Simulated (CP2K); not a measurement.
# C3H5Al (SMILES [CH3][Al]1[CH]=[CH]1): GFN2-xTB

What is the vertical ionisation energy of C3H5Al at GFN2-xTB? 

The results are computed with CP2K 2026.2.

2 further runs of the same task are left out: 2 set aside as unsound or not needed.

**1. The molecule**

C3H5Al: 9 atoms, total charge 0, spin state singlet. SMILES: `[CH3][Al]1[CH]=[CH]1`. Geometry: a GFN2-xTB relaxation, a rough one for these elements and not checked as a minimum.

Bond lengths: C1–Al2 1.997 Å, Al2–C3 1.927 Å, Al2–C4 1.927 Å, C3–C4 1.394 Å, C1–H5 1.098 Å, C1–H6 1.098 Å, C1–H7 1.098 Å, C3–H8 1.095 Å, C4–H9 1.094 Å. Some angles: C1–Al2–C3 158.9°, C1–Al2–C4 158.7°, C3–Al2–C4 42.4°, Al2–C3–C4 68.8°, Al2–C4–C3 68.8°, Al2–C1–H5 111.4°, Al2–C1–H6 111.7°, Al2–C1–H7 111.4°, Al2–C3–H8 167.3°, C4–C3–H8 123.9°.

**2. The energy at GFN2-xTB**

The input, gas.inp:

```
&GLOBAL
  PROJECT_NAME gas
  RUN_TYPE ENERGY
  PRINT_LEVEL MEDIUM
&END GLOBAL

&FORCE_EVAL
  METHOD QUICKSTEP
  &DFT
    CHARGE 0
    MULTIPLICITY 1
    &QS
      METHOD XTB
      EPS_DEFAULT 1.0E-10
      &XTB
        GFN_TYPE TBLITE
        &TBLITE
          METHOD GFN2
        &END TBLITE
        CHECK_ATOMIC_CHARGES F
      &END XTB
    &END QS
    &POISSON
      PERIODIC NONE
      POISSON_SOLVER ANALYTIC
    &END POISSON
    &SCF
      SCF_GUESS ATOMIC
      EPS_SCF 1.0E-06
      MAX_SCF 150
      ADDED_MOS 8
      &DIAGONALIZATION
        ALGORITHM STANDARD
      &END DIAGONALIZATION
      &MIXING
        METHOD DIRECT_P_MIXING
        ALPHA 0.4
      &END MIXING
    &END SCF
    &PRINT
      &MOMENTS
        PERIODIC F
        REFERENCE COM
        MAX_MOMENT 1
      &END MOMENTS
      &MO ON
        ENERGIES T
        OCCUPATION_NUMBERS T
        NDIGITS 6
        &EACH
          QS_SCF 0
        &END EACH
        ADD_LAST NUMERIC
      &END MO
      &HIRSHFELD OFF
      &END HIRSHFELD
    &END PRINT
  &END DFT
  &SUBSYS
    &CELL
      ABC [angstrom] 15.1 17.3 16.6
      PERIODIC NONE
    &END CELL
    &COORD
      C     -0.653640     1.479190    -1.135100
      Al     0.005800    -0.016640     0.012120
      C      0.317540    -1.822730     0.606280
      C      0.886940    -0.899120     1.481120
      H     -0.722420     1.176160    -2.188260
      H     -1.651790     1.817100    -0.827360
      H      0.014920     2.348710    -1.082220
      H      0.367540    -2.907270     0.746470
      H      1.435120    -1.175390     2.386970
    &END COORD
    &TOPOLOGY
      &CENTER_COORDINATES
      &END CENTER_COORDINATES
    &END TOPOLOGY
  &END SUBSYS
&END FORCE_EVAL
```

Run with:

```
$ OMP_NUM_THREADS=1 cp2k.psmp gas.inp > gas.out
```

Output:

```text
CP2K| version string:                                       CP2K version 2026.2
[...]
 GLOBAL| Method name                                                        CP2K
[...]
 GLOBAL| Run type                                                         ENERGY
[...]
                             - Atoms:                                          9
[...]
                             - Spherical basis functions:                     26
[...]
 Number of electrons:                                                         20
[...]
  *** SCF run converged in    21 steps ***
[...]
  Fermi energy:                                                -0.27372947036138
[...]
 TB_DIPOLE| Moment [Debye]         -1.23078285       2.81562679      -2.17107639
 TB_DIPOLE| Derivative [a.u.]       0.00000000       0.00000000       0.00000000
[...]
 ENERGY| Total FORCE_EVAL ( QS ) energy [hartree]             -9.882169871704377
[...]
```

It took 0.42 s on 1 thread of Arm Neoverse N1, shared host; peak memory 0.14 GiB.

**3. The doublet cation, same level**

The input, job.inp:

```
&FORCE_EVAL
  METHOD QS
  &DFT
    CHARGE 1
    MULTIPLICITY 2
    UKS T
    ! Quickstep
    &QS
      METHOD XTB
      EPS_DEFAULT 1.0E-10
      &XTB
        GFN_TYPE TBLITE
        &TBLITE
          METHOD GFN2
        &END TBLITE
        CHECK_ATOMIC_CHARGES F
      &END XTB
    &END QS
    ! no periodic images
    &POISSON
      PERIODIC NONE
      POISSON_SOLVER ANALYTIC
    &END POISSON
    &SCF
      SCF_GUESS ATOMIC
      EPS_SCF 1.0E-06
      MAX_SCF 150
      ADDED_MOS 2
      &DIAGONALIZATION
        ALGORITHM STANDARD
      &END DIAGONALIZATION
      &MIXING
        METHOD DIRECT_P_MIXING
        ALPHA 0.4
      &END MIXING
      &SMEAR ON
        METHOD FERMI_DIRAC
        ELECTRONIC_TEMPERATURE [K] 300
      &END SMEAR
    &END SCF
    &PRINT
      &MOMENTS
        PERIODIC F
        REFERENCE COM
        MAX_MOMENT 1
      &END MOMENTS
      &MO ON
        ENERGIES T
        OCCUPATION_NUMBERS T
        NDIGITS 6
        &EACH
          QS_SCF 0
        &END EACH
        ADD_LAST NUMERIC
      &END MO
      &HIRSHFELD OFF
      &END HIRSHFELD
    &END PRINT
  &END DFT
  ! structure
  &SUBSYS
    ! vacuum box
    &CELL
      ABC [angstrom] 15.1 17.3 16.6
      PERIODIC NONE
    &END CELL
    &COORD
      C     -0.653640     1.479190    -1.135100
      Al     0.005800    -0.016640     0.012120
      C      0.317540    -1.822730     0.606280
      C      0.886940    -0.899120     1.481120
      H     -0.722420     1.176160    -2.188260
      H     -1.651790     1.817100    -0.827360
      H      0.014920     2.348710    -1.082220
      H      0.367540    -2.907270     0.746470
      H      1.435120    -1.175390     2.386970
    &END COORD
    &TOPOLOGY
      &CENTER_COORDINATES
      &END CENTER_COORDINATES
    &END TOPOLOGY
  &END SUBSYS
&END FORCE_EVAL

&GLOBAL
  PROJECT_NAME job
  RUN_TYPE ENERGY
  PRINT_LEVEL MEDIUM
&END GLOBAL
```

Run with:

```
$ OMP_NUM_THREADS=1 cp2k.psmp job.inp > job.out
```

Output:

```text
CP2K| version string:                                       CP2K version 2026.2
[...]
 GLOBAL| Method name                                                        CP2K
[...]
 GLOBAL| Run type                                                         ENERGY
[...]
                             - Atoms:                                          9
[...]
                             - Spherical basis functions:                     26
[...]
 Number of electrons:                                                         10
[...]
  *** SCF run converged in    20 steps ***
[...]
  Fermi energy:                                                -0.56290114915402
[...]
 TB_DIPOLE| Moment [Debye]         -0.17551225       0.41179819      -0.32067943
 TB_DIPOLE| Derivative [a.u.]       0.00000000       0.00000000       0.00000000
[...]
 ENERGY| Total FORCE_EVAL ( QS ) energy [hartree]             -9.450810653732148
[...]
```

It took 0.46 s on 1 thread of Arm Neoverse N1, shared host; peak memory 0.14 GiB.

**4. Summary of results**

Level: GFN2-xTB.

| quantity | value |
| --- | --- |
| singlet C3H5Al: total energy | -9.88217 Eh |
| singlet C3H5Al: dipole moment (from atomic charges alone) | 3.76 D |
| singlet C3H5Al: HOMO energy | -8.40 eV |
| singlet C3H5Al: LUMO energy | -6.56 eV |
| singlet C3H5Al: HOMO–LUMO gap | 1.84 eV |
| doublet cation: total energy | -9.45081 Eh |
| doublet cation: HOMO energy (highest over α and β) | -15.49 eV |
| doublet cation: LUMO energy (lowest over α and β) | -15.14 eV |
| vertical ionisation energy (to the doublet cation) | 11.738 eV |

**Reading.** Removing an electron at fixed nuclei costs 11.74 eV (271 kcal/mol). xTB total energies overstate such differences by several eV unless an empirical shift is taken off; none is applied here. The dipole (singlet C3H5Al) comes from point charges on the atoms alone, without atomic dipoles, so it is partial.
